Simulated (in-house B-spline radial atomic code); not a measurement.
# Mt¹⁵⁺: ionisation energy by several methods

One table from this session's results is given with a row withheld; the runs are named, their logs left out.

Method: scalar-relativistic (X2C), several functionals, spin-polarised; spherical all-electron atom at the radial basis limit. Code: in-house B-spline radial atomic code version 1.

## The atom as given

```
element       : meitnerium (Z = 109)
charge        : +15
electrons     : 94
configuration : [Rn] 5f8
nucleus       : Fermi, rms radius 6.020 fm
```

Outer shells as boxes (Hund's rule):

[Rn] 5f8
```
[Rn] core
5f [↑↓][↑ ][↑ ][↑ ][↑ ][↑ ][↑ ]
```

Where spins are not typed, each open shell is filled with up spins first.

Set-up of the first run:

The run's settings:

```ini
Z = 109
electrons = 94.0
configuration = [Rn] 5f8
hamiltonian = x2c
method = optx,lyp
spin_polarised = True
nucleus = fermi
rms_radius = 6.019619753085271
mass_number = 277
atomic_mass = 277.153525
speed_of_light = 137.035999084
```

Among the steps run: OLYP, a GGA; r2SCAN, a meta-GGA; PBEsol, a GGA; M06-L, a meta-GGA.

One of the session's tables, all rows but one given; the rest of the session is left out.

```
method  ΔSCF (eV)
  OLYP     350.22
PBEsol     349.06
r2SCAN          ?
 M06-L     348.29
```

Q: Estimate the row for r2SCAN from the others.

**Answer.** ΔSCF (eV): 348.03. In the column «ΔSCF (eV)» it is the lowest.

Members of this set that are not shown: 3 used exact exchange with fractional occupations of an open shell, which is unsound here.

Timing: 4 timed runs behind this took 0.31 to 1.9 s of wall time each, on one thread (processor not recorded).
